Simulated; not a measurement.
**GeBr: from a guess to a relaxed structure**

Aim: relax a trial structure of GeBr and see where it ends.

Program: an electronic-structure code. Level of theory: DFT PBE, scalar-relativistic, plane waves, PAW. These are calculated values, not measurements.

## 1. The structure to begin with

Symmetry: Fm-3m, No. 225, cubic system. Conventional cell: a = 5.847 Å, b = 5.847 Å, c = 5.847 Å, α = 90.00°, β = 90.00°, γ = 90.00°. Ge (site symmetry m-3m) is surrounded by 6 Br at 2.92 Å. Br (site symmetry m-3m) has 6 Ge at 2.92 Å as nearest neighbours.

Coordinates:

```cif
data_structure
_symmetry_space_group_name_H-M 'P 1'
_symmetry_Int_Tables_number 1
_cell_length_a 4.1346
_cell_length_b 4.1346
_cell_length_c 4.1346
_cell_angle_alpha 60.000
_cell_angle_beta 60.000
_cell_angle_gamma 60.000
_cell_volume 49.98
loop_
_atom_site_label
_atom_site_type_symbol
_atom_site_fract_x
_atom_site_fract_y
_atom_site_fract_z
_atom_site_occupancy
Ge1 Ge 0.00000 0.00000 0.00000 1
Br1 Br 0.50000 0.50000 0.50000 1
```

A structure generator made this guess: species swapped into a database cell of LaS (Fm-3m, No. 225), with Ge on the La sites and Br on the S sites. The dimensions are guesses.

## 2. Probe: one point on a coarse mesh

Input file input.yaml:

```yaml
crystal:
  lattice:
    - [0.0, 2.92356844, 2.92356844]
    - [2.92356844, 0.0, 2.92356844]
    - [2.92356844, 2.92356844, 0.0]
  atoms:
    - { symbol: Ge, position: [0.0, 0.0, 0.0] }
    - { symbol: Br, position: [0.5, 0.5, 0.5] }
basis:
  ecutwfc: 420
kpoints:
  mp_grid: { grid: [6, 6, 6] }
hamiltonian:
  xc: pbe
scf:
  occupations: { method: gaussian, width: 0.1 }
  lower_state_search: "off"
output:
  forces: true
  stress: true
  eigenvalues: true
```

Run with:

```console
dft run input.yaml --threads 1 --pin off --max-ram 2560MiB --backend cpu --events-out ev --progress --plain --runs-dir out
```

Log (excerpt; [...] marks lines left out):

```text
Warning: RAYON_NUM_THREADS=1 ignored (pool sized by the plan → 1); use --threads N
[...]
Pseudopotentials: kind: paw
Pseudopotential: Ge, paw, valence charge 14, recommended cutoff 420 eV (normal), Ge.paw
Pseudopotential: Br, paw, valence charge 7, recommended cutoff 420 eV (normal), Br.paw
Functional definition: PBE
[...]
Crystal: 2 atoms, lattice volume = 49.977 Å³
Basis set: ecut = 420 eV, 941 PW (Γ), exchange–correlation on 60×60×60 points (8 copies of the dense FFT grid, shifted against one another)
Bands: 15, of which v1, the nominal top of the filled ones, is band 11 counted from 1 (10 counted from 0)
Symmetry: 48 space group operations
Space group: Fm-3m (ITA 225), of the structure as read, at distance tolerance 3.7e-5 Å
k-points: 16 of 216
[...]
SCF iter   1: F=—  HF=-7077.581267 eV  |F-HF|=—  |Δ(HF+E_count)|=         —  Δρ=3.41e-3  dr2=1.08e-2  ethr=1.77e-3  ⟨swp⟩=6.3  Hψ=1288  notcnv=0
[...]
SCF iter   7: F=-7077.577732 eV  HF=-7077.577732 eV  |F-HF|=1.92e-8  |Δ(HF+E_count)|=   1.77e-7  Δρ=5.40e-6  dr2=2.26e-8  ethr=4.76e-10  ⟨swp⟩=7.2  Hψ=1050  notcnv=0
[...]
SCF converged after 7 iterations
Free energy (F): -7077.577732 eV
[...]
E sigma→0 (E₀):  -7077.571834 eV
Entropy (-TS):   -0.011796 eV (-5.898 meV/atom)
Fermi energy:    7.908128 eV
[...]
--- Forces (eV/Å), atoms counted from 1 ---
  atom   1  Ge     0.00000000    -0.00000000     0.00000000
  atom   2  Br     0.00000000    -0.00000000    -0.00000000
[...]
--- Stress (GPa, compression-positive) ---
        4.656930       0.000000      -0.000000
        0.000000       4.656930      -0.000000
       -0.000000       0.000000       4.656930
  P = ⅓ Tr σ = 4.6569 GPa (46.569 kbar)
--- Band table (eV; the first three rows and the last of 16) ---
  k-point 0: bands = ["-17.7550", "-17.7550", "-17.7529", "-17.7529", "-17.7529", "-9.5326", "0.1687", "3.3758", "3.3758", "3.3758", "10.4093", "10.4093", "10.4093", "13.1236", "13.1236"]
[...]
```

Run time: 2.4 s. Hardware: 1 thread of Intel Xeon at 2.50GHz (Skylake/Cascade Lake), shared host; peak memory 0.32 GiB.

From the probe: pressure 4.7 GPa, largest force 0.00 eV/Å, gap on this mesh none (metal). A guess like this is first relaxed loosely on the coarse mesh.

## 3. Rough relaxation on the coarse mesh

input.yaml: that of step 2 with these lines changed.

```diff
@@ -21 +21,6 @@
   eigenvalues: true
+relax:
+  adjacent_minimum: "off"
+  f_tol: 0.04
+  max_steps: 70
+  cell: { stress_tol: 0.4 }
```

Run with:

```console
dft run input.yaml --threads 1 --pin off --max-ram 2560MiB --backend cpu --events-out ev --progress --plain --runs-dir out
```

Log:

```text
Warning: RAYON_NUM_THREADS=1 ignored (pool sized by the plan → 1); use --threads N
Engine: dft, x86_64-unknown-linux-gnu
[... 4 set-up lines as earlier in the session ...]
  parameter kappa = 0.804
  parameter beta = 0.06672455060314922
  exchange = pbe_x(kappa = kappa, mu = beta*pi^2/3)
  correlation = pbe_c(beta = beta)
Crystal: 2 atoms, lattice volume = 49.977 Å³
Basis set: ecut = 420 eV, 941 PW (Γ), exchange–correlation on 60×60×60 points (8 copies of the dense FFT grid, shifted against one another)
Bands: 15, of which v1, the nominal top of the filled ones, is band 11 counted from 1 (10 counted from 0)
[... 2 set-up lines as earlier in the session ...]
k-points: 16 of 216
Non-local potential: Ge, projectors of the file, l = 0: 2, l = 1: 2, l = 2: 3, l = 3: 1
Non-local potential: Br, projectors of the file, l = 0: 2, l = 1: 2, l = 2: 2
PAW form: soft (Blöchl's): semilocal exchange-correlation on the pseudo side does not see the compensation charge
PAW one-centre angular grid: Ge, 590 points (default); XC on 64 Gauss nodes
PAW one-centre angular grid: Br, 110 points (default); XC on 64 Gauss nodes
Initial density: superposition of atomic densities (neutral atoms: chi_scale 0, normalization atom), corrected by the library's trained network
Initial wavefunctions: pseudopotential atomic-orbital guess
Functional: x = pbe(κ = 0.804, μ = 0.2195149727645171), c = pbe(β = 0.06672455060314922)
SCF iter   1: F=—  HF=-7077.581267 eV  |F-HF|=—  |Δ(HF+E_count)|=         —  Δρ=3.41e-3  dr2=1.08e-2  ethr=1.77e-3  ⟨swp⟩=6.3  Hψ=1288  notcnv=0
preconditioner: auto → Kerker (q_TF=auto, 2.361 Å⁻¹)  [metal: Δε(μ)=0.120 eV  Ē_g=11.293 eV  σ=0.100 eV  W_gap=0.48  n_scr=14 (ndim 8)  ℏωp=17.4 eV  f_vac=0.000  D(μ)=2.36/eV (n_scr^D=14)]
SCF iter   2: F=—  HF=-7077.578205 eV  |F-HF|=—  |Δ(HF+E_count)|=   3.06e-3  Δρ=1.66e-3  dr2=2.75e-3  ethr=5.12e-5  ⟨swp⟩=1.4  Hψ=378  notcnv=0
SCF iter   3: F=—  HF=-7077.577711 eV  |F-HF|=—  |Δ(HF+E_count)|=   4.93e-4  Δρ=3.82e-4  dr2=7.81e-5  ethr=1.31e-5  ⟨swp⟩=2.1  Hψ=293  notcnv=0
SCF iter   4: F=—  HF=-7077.577747 eV  |F-HF|=—  |Δ(HF+E_count)|=   3.52e-5  Δρ=1.80e-4  dr2=1.43e-5  ethr=3.72e-7  ⟨swp⟩=2.0  Hψ=379  notcnv=0
SCF iter   5: F=—  HF=-7077.577731 eV  |F-HF|=—  |Δ(HF+E_count)|=   1.55e-5  Δρ=6.31e-5  dr2=2.55e-6  ethr=6.81e-8  ⟨swp⟩=2.0  Hψ=396  notcnv=0
SCF iter   6: F=—  HF=-7077.577732 eV  |F-HF|=—  |Δ(HF+E_count)|=   9.98e-7  Δρ=1.73e-5  dr2=1.87e-7  ethr=1.21e-8  ⟨swp⟩=2.6  Hψ=374  notcnv=0
SCF iter   7: F=-7077.577732 eV  HF=-7077.577732 eV  |F-HF|=1.92e-8  |Δ(HF+E_count)|=   1.76e-7  Δρ=5.40e-6  dr2=2.26e-8  ethr=4.76e-10  ⟨swp⟩=7.2  Hψ=1058  notcnv=0
SCF 1 converged in 7 iterations: F = -7077.577732 eV  dr2 = 2.26e-8
relax step   1: F+E_penalty+E_count = -7077.57773232 eV  Δ(F+E_penalty+E_count) = +0.000e0 eV  max|allowed force component| = 2.406e-29 eV/Å  Δτ_max = 0.0000 Å  P = +4.657 GPa  Ω = 49.977 Å³  (7 SCF iters, dr2 threshold 1.00e-7 eV, accepted)
Crystal: 2 atoms, lattice volume = 56.540 Å³
Basis set: ecut = 420 eV, 1067 PW (Γ), exchange–correlation on 60×60×60 points (8 copies of the dense FFT grid, shifted against one another)
Initial density: handed on by an earlier stage of this run
Initial wavefunctions: those handed on with the density
iter 1 solved again at ethr=2.89e-4 eV; its pass at ethr=3.10e-3 eV (dr2=6.07e-2 eV) is discarded
SCF iter   1: F=—  HF=-7077.673410 eV  |F-HF|=—  |Δ(HF+E_count)|=         —  Δρ=6.38e-3  dr2=6.12e-2  ethr=2.89e-4  ⟨swp⟩=1.4  Hψ=1587  notcnv=0
preconditioner: auto → none  [insulator: Δε(μ)=0.167 eV  Ē_g=8.664 eV  σ=0.100 eV  W_gap=0.65  n_scr=14 (ndim 8)  ℏωp=14.8 eV  f_vac=0.004  D(μ)=2.15/eV (n_scr^D=14)  ε∞_Penn≈3.9]
SCF iter   2: F=—  HF=-7077.656020 eV  |F-HF|=—  |Δ(HF+E_count)|=   1.74e-2  Δρ=2.74e-3  dr2=1.01e-2  ethr=2.89e-4  ⟨swp⟩=1.9  Hψ=334  notcnv=0
SCF iter   3: F=—  HF=-7077.652945 eV  |F-HF|=—  |Δ(HF+E_count)|=   3.08e-3  Δρ=6.65e-4  dr2=1.63e-4  ethr=4.81e-5  ⟨swp⟩=2.8  Hψ=416  notcnv=0
SCF iter   4: F=—  HF=-7077.652794 eV  |F-HF|=—  |Δ(HF+E_count)|=   1.51e-4  Δρ=2.03e-4  dr2=1.06e-5  ethr=7.75e-7  ⟨swp⟩=2.1  Hψ=458  notcnv=0  defer=1
SCF iter   5: F=—  HF=-7077.652811 eV  |F-HF|=—  |Δ(HF+E_count)|=   1.71e-5  Δρ=2.42e-5  dr2=4.53e-7  ethr=5.06e-8  ⟨swp⟩=2.0  Hψ=321  notcnv=0  defer=1
SCF iter   6: F=-7077.652811 eV  HF=-7077.652811 eV  |F-HF|=2.40e-9  |Δ(HF+E_count)|=   1.40e-7  Δρ=4.28e-6  dr2=1.16e-8  ethr=9.52e-10  ⟨swp⟩=7.8  Hψ=1297  notcnv=0
SCF 2 converged in 6 iterations: F = -7077.652811 eV  dr2 = 1.16e-8
relax step   2: F+E_penalty+E_count = -7077.65281146 eV  Δ(F+E_penalty+E_count) = -7.508e-2 eV  max|allowed force component| = 3.928e-30 eV/Å  Δτ_max = 0.0000 Å  P = -0.458 GPa  Ω = 56.540 Å³  energy of the carried Pulay correction = -7.118e-4 eV  (6 SCF iters, dr2 threshold 2.00e-7 eV, accepted)
Crystal: 2 atoms, lattice volume = 55.883 Å³
iter 1 solved again at ethr=2.30e-6 eV; its pass at ethr=3.10e-3 eV (dr2=4.83e-4 eV) is discarded
SCF iter   1: F=—  HF=-7077.654130 eV  |F-HF|=—  |Δ(HF+E_count)|=         —  Δρ=5.71e-4  dr2=4.81e-4  ethr=2.30e-6  ⟨swp⟩=2.0  Hψ=1493  notcnv=0
preconditioner: auto → none  [insulator: Δε(μ)=0.114 eV  Ē_g=8.639 eV  σ=0.100 eV  W_gap=0.52  n_scr=14 (ndim 8)  ℏωp=14.9 eV  f_vac=0.000  D(μ)=2.19/eV (n_scr^D=14)  ε∞_Penn≈4.0]
SCF iter   2: F=—  HF=-7077.653993 eV  |F-HF|=—  |Δ(HF+E_count)|=   1.37e-4  Δρ=2.54e-4  dr2=8.53e-5  ethr=2.29e-6  ⟨swp⟩=1.6  Hψ=260  notcnv=0
SCF iter   3: F=—  HF=-7077.653972 eV  |F-HF|=—  |Δ(HF+E_count)|=   2.13e-5  Δρ=6.04e-5  dr2=1.33e-6  ethr=4.06e-7  ⟨swp⟩=2.6  Hψ=385  notcnv=0
iter 4 did not close the SCF: its close was put off for the readings that it lacked (scf_convergence_deferred on its scf_iter line)
SCF iter   4: F=-7077.653971 eV  HF=-7077.653970 eV  |F-HF|=1.15e-7  |Δ(HF+E_count)|=   1.20e-6  Δρ=1.94e-5  dr2=1.01e-7  ethr=6.33e-9  ⟨swp⟩=2.0  Hψ=403  notcnv=0
iter 5 did not close the SCF: its close was put off for the readings that it lacked (scf_convergence_deferred on its scf_iter line)
SCF iter   5: F=-7077.653971 eV  HF=-7077.653971 eV  |F-HF|=1.95e-9  |Δ(HF+E_count)|=   1.25e-7  Δρ=1.84e-6  dr2=3.60e-9  ethr=4.80e-10  ⟨swp⟩=2.1  Hψ=322  notcnv=0
SCF iter   6: F=-7077.653971 eV  HF=-7077.653971 eV  |F-HF|=8.37e-11  |Δ(HF+E_count)|=  1.36e-10  Δρ=3.42e-7  dr2=3.42e-11  ethr=1.72e-11  ⟨swp⟩=1.6  Hψ=746  notcnv=0
SCF 3 converged in 6 iterations: F = -7077.653971 eV  dr2 = 3.42e-11
relax step   3: F+E_penalty+E_count = -7077.65397053 eV  Δ(F+E_penalty+E_count) = -1.159e-3 eV  max|allowed force component| = 3.090e-29 eV/Å  Δτ_max = 0.0000 Å  P = -0.070 GPa  Ω = 55.883 Å³  energy of the carried Pulay correction = -6.445e-4 eV  (6 SCF iters, dr2 threshold 2.00e-7 eV, accepted)
Initial wavefunctions: pseudopotential atomic-orbital guess (no wavefunctions were taken with the density)
iter 1 solved again at ethr=1.48e-6 eV; its pass at ethr=3.10e-3 eV (dr2=3.11e-4 eV) is discarded
SCF iter   1: F=—  HF=-7077.627761 eV  |F-HF|=—  |Δ(HF+E_count)|=         —  Δρ=1.62e-3  dr2=6.33e-5  ethr=1.48e-6  ⟨swp⟩=3.1  Hψ=1893  notcnv=0
preconditioner: auto → none  [insulator: Δε(μ)=0.113 eV  Ē_g=8.655 eV  σ=0.100 eV  W_gap=0.52  n_scr=14 (ndim 8)  ℏωp=14.9 eV  f_vac=0.001  D(μ)=2.21/eV (n_scr^D=14)  ε∞_Penn≈4.0]
SCF iter   2: F=—  HF=-7077.648265 eV  |F-HF|=—  |Δ(HF+E_count)|=   2.05e-2  Δρ=8.07e-4  dr2=1.17e-5  ethr=3.01e-7  ⟨swp⟩=2.1  Hψ=333  notcnv=0
SCF iter   3: F=—  HF=-7077.653204 eV  |F-HF|=—  |Δ(HF+E_count)|=   4.94e-3  Δρ=3.94e-4  dr2=4.87e-6  ethr=5.57e-8  ⟨swp⟩=2.1  Hψ=330  notcnv=0
SCF iter   4: F=—  HF=-7077.654677 eV  |F-HF|=—  |Δ(HF+E_count)|=   1.47e-3  Δρ=3.00e-5  dr2=1.28e-7  ethr=2.32e-8  ⟨swp⟩=2.0  Hψ=329  notcnv=0
SCF iter   5: F=—  HF=-7077.654680 eV  |F-HF|=—  |Δ(HF+E_count)|=   2.65e-6  Δρ=4.87e-6  dr2=8.39e-9  ethr=6.11e-10  ⟨swp⟩=2.4  Hψ=412  notcnv=0
SCF iter   6: F=-7077.654680 eV  HF=-7077.654680 eV  |F-HF|=1.74e-9  |Δ(HF+E_count)|=   6.55e-8  Δρ=8.41e-7  dr2=5.29e-10  ethr=6.10e-12  ⟨swp⟩=5.8  Hψ=1012  notcnv=0
SCF 4 converged in 6 iterations: F = -7077.654680 eV  dr2 = 5.29e-10
relax step   4: F+E_penalty+E_count = -7077.65467984 eV  Δ(F+E_penalty+E_count) = -7.093e-4 eV  max|allowed force component| = 1.801e-29 eV/Å  Δτ_max = 0.0000 Å  P = -0.058 GPa  Ω = 55.883 Å³  stress off target by 5.79e-2 GPa  SCF on the basis re-selected at this cell (its energy is not comparable with the rows above)  (6 SCF iters)
basis re-selected at this cell: Δ(F+E_penalty+E_count) = -7.093e-4 eV, ΔP = +0.012 GPa vs the last step (what re-selecting the basis moved, of the pressure what is left beyond the Pulay correction that the steps carried, after the strain that the cell walked since its last selection, with what the two solves' SCF thresholds leave and, on support functions, any second-order correction that the steps lacked; it is no measure of the basis error at this ecutwfc). This SCF's stress stands 5.79e-2 GPa from its target on what of the cell is left free (relax.cell.stress_tol is 4.00e-1 GPa) and its largest allowed force component is 1.80e-29 eV/Å (relax.f_tol is 4.00e-2 eV/Å): within both
SCF converged after 6 iterations
Free energy (F): -7077.654680 eV
Harris-Foulkes:  -7077.654680 eV  (|F-HF|=1.74e-9)
Internal energy: -7077.643749 eV  (E = F + TS)
E sigma→0 (E₀):  -7077.649215 eV
Entropy (-TS):   -0.010930 eV (-5.465 meV/atom)
Fermi energy:    6.539972 eV
--- Per-component energies (eV) ---
  E_band       = -197.941850
  E_kinetic    = 239.075691
  E_local      = -2789.440150  (includes V_loc(G=0)·N_el)
  E_nonlocal   = 483.055022
  E_hartree    = 1173.208036
  E_xc         = -337.244060
  E_vxc        = -164.266748  (∫ρ·V_xc dr)
  E_paw        = -4260.307560  (= ΣΔE_a)
  E_vpaw       = -312.782373  (= ΣTr[D̂ρ^β])
  E_aug_tail   = 0.000307  (compensation charges beyond the density's cutoff)
  E_ewald      = -1585.991035
  E_smearing   = -0.010930  (= −TS)
  E_closure    = 0.000000  (closes the sum)
  Σ components = -7077.654680   (vs F -7077.654680, Δ=0.00e0)
--- Forces (eV/Å), atoms counted from 1 ---
  atom   1  Ge     0.00000000     0.00000000    -0.00000000
  atom   2  Br    -0.00000000     0.00000000    -0.00000000
  max |Σ_I F_I| component: 3.13e-29 eV/Å
--- Stress (GPa, compression-positive) ---
       -0.057868      -0.000000      -0.000000
       -0.000000      -0.057868       0.000000
       -0.000000       0.000000      -0.057868
  P = ⅓ Tr σ = -0.0579 GPa (-0.579 kbar)
--- Band table (eV; the first three rows and the last of 16) ---
  k-point 0: bands = ["-19.2123", "-19.2123", "-19.2121", "-19.2121", "-19.2121", "-10.2763", "-1.3513", "2.3564", "2.3564", "2.3564", "8.7105", "8.7105", "8.7105", "11.9590", "11.9590"]
  k-point 1: bands = ["-19.2125", "-19.2125", "-19.2119", "-19.2116", "-19.2116", "-10.1857", "-1.7745", "2.3644", "2.3644", "2.7306", "7.6447", "8.0172", "8.0172", "11.8966", "12.5285"]
  k-point 2: bands = ["-19.2130", "-19.2130", "-19.2117", "-19.2107", "-19.2107", "-9.9907", "-2.4975", "2.3942", "2.3942", "3.4302", "6.1283", "7.0353", "7.0353", "12.5330", "14.0966"]
  k-point 15: bands = ["-19.2151", "-19.2121", "-19.2118", "-19.2104", "-19.2095", "-9.7797", "-1.9306", "0.3735", "1.0172", "2.5841", "7.2967", "8.8937", "9.2153", "11.0814", "14.3426"]
--- Relaxed structure (3 steps of the walk, 3 accepted, 1 SCFs on fresh bases) ---
  F+E_penalty+E_count = -7077.65467984 eV   max|allowed force component| = 1.801e-29 eV/Å   (the final SCF, on the basis selected at the relaxed cell)
  cell:  # Å, volume = 55.8830 Å³
    - [2.060441065802154e-33, 3.0344719982900545, 3.0344719982900545]
    - [3.0344719982900545, 1.4712886744986019e-33, 3.0344719982900545]
    - [3.0344719982900545, 3.0344719982900545, -3.1527614453541462e-34]
  atoms:
    - { symbol: Ge, position: [-2.722874665044788e-33, 1.932362665515652e-33, 8.783466661434629e-34] }
    - { symbol: Br, position: [0.5000000000000001, 0.5000000000000001, 0.5000000000000001] }
```

Wall time 8.4 s (1 thread of Intel Xeon at 2.50GHz (Skylake/Cascade Lake), shared host); peak memory 0.34 GiB.

The steps of the relaxation:

```
step  E - E(step 1) (eV/cell)  largest force component (eV/Å)  pressure (GPa)  volume (Å³)
   1                   0.0000                          0.0000            4.66        49.98
   2                  -0.0751                          0.0000           -0.46        56.54
   3                  -0.0762                          0.0000           -0.07        55.88
   4                  -0.0769                          0.0000           -0.06        55.88
```

Step 1 is the start. Step 4 repeats the geometry before it on a plane-wave basis chosen anew for that cell, so its energy need not be comparable with the rows above.

Lengths and angles in the start's conventional setting:

|  | before | after | change |
| --- | --- | --- | --- |
| a (Å) | 5.847 | 6.069 | +3.8 % |
| b (Å) | 5.847 | 6.069 | +3.8 % |
| c (Å) | 5.847 | 6.069 | +3.8 % |
| volume (Å³/atom) | 24.99 | 27.94 | +11.8 % |
| shortest distance (Å) | 2.924 | 3.034 | +3.8 % |
| space group (0.01 Å) | Fm-3m | Fm-3m | same |

Forces and stress were held to the start's 48 operations: a distortion of lower symmetry was not tested.

(Continued in part 2 of 2.)
